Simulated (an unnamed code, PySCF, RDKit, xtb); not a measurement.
# Which structure has the formula BNHOF?

Task: start from the formula BNHOF, draw up candidate structures, narrow them down in stages, and characterise the one that lies lowest at 200 K.

The funnel: GFN2-xTB relaxations, single points with a density functional, relaxations at PBE0-D4/def2-TZVP, harmonic vibrations, and a last energy at a higher level. All values are calculated.

6 further runs of the same task are left out: 6 set aside as unsound or not needed.

## Step 1: Possible bonding patterns

All bonding patterns within simple valence rules are listed by program: one Lewis structure each, at most two rings and one unusual centre or charged pair. O–O, O–halogen and N–halogen bonds and N–N–N chains are not drawn. That gives 11 candidates.

| label | SMILES | spin |
| --- | --- | --- |
| c067 | [N-]=[O+]BF | singlet |
| c138 | [O-]/[NH+]=B/F | singlet |
| c303 | F[B@@H-]1N=[O+]1 | singlet |
| c347 | FB1NO1 | singlet |
| c373 | O/N=B\F | singlet |
| c489 | [O-]/[NH+]=B\F | singlet |
| c607 | [NH-]/[O+]=B/F | singlet |
| c615 | O/N=B/F | singlet |
| c739 | [NH-]/[O+]=B\F | singlet |
| c854 | O=NBF | singlet |
| c950 | F[B-]1=N[OH+]1 | singlet |

Candidates are built by distance geometry, with a force field where one applies, in up to four conformers (letters a to d). 5 starts with atoms placed at random are added, to find patterns that the rules miss.

**Question.** With final energies at CCSD(T)/def2-TZVPP, which structure will this search put lowest in free energy, and by what margin?

| quantity | value |
| --- | --- |
| lowest structure found | FB1NO1, singlet, C1 |
| next finalist | O=NBF, triplet, 31.0 kcal/mol higher in G |
| share at equilibrium, among the finalists | 100.0 % |
| harmonic wavenumbers, lowest and highest (PBE0-D4/def2-TZVP) | 430 and 3480 cm⁻¹ |
| rotational constants, same geometry | 0.8082, 0.238, 0.1871 cm⁻¹ |
| dipole moment (PBE0/def2-TZVPD) | 1.76 D |
| HOMO energy (PBE0/def2-TZVPD) | -8.34 eV |
| LUMO energy (PBE0/def2-TZVPD) | -0.95 eV |
| HOMO–LUMO gap (PBE0/def2-TZVPD) | 7.39 eV |
| lowest excitation (TD-B3LYP/def2-SVPD) | 4.92 eV (f = 0.003) |
| strongest of the states computed, same level | 8.89 eV (f = 0.043) |
| lowest triplet excitation, same level, Tamm-Dancoff | 3.80 eV |
| vertical ionisation energy | 11.16 eV |
| vertical electron affinity | -0.66 eV (unbound: the value depends on the basis) |
| vertical triplet less singlet | +3.78 eV |

The lowest structure found is `FB1NO1`. Among the finalists first place is clear (31.0 kcal/mol); structures outside the list aren't covered. r2SCAN-D4/def2-SVP, PBE0-D4/def2-TZVP, HF/def2-TZVPP and MP2/def2-TZVPP already put its bonding pattern lowest among the structures in one piece. The search is not exhaustive (a finite list of starts, one conformer a finalist), so a lower isomer can't be ruled out.

One program was a development build of the unnamed code.
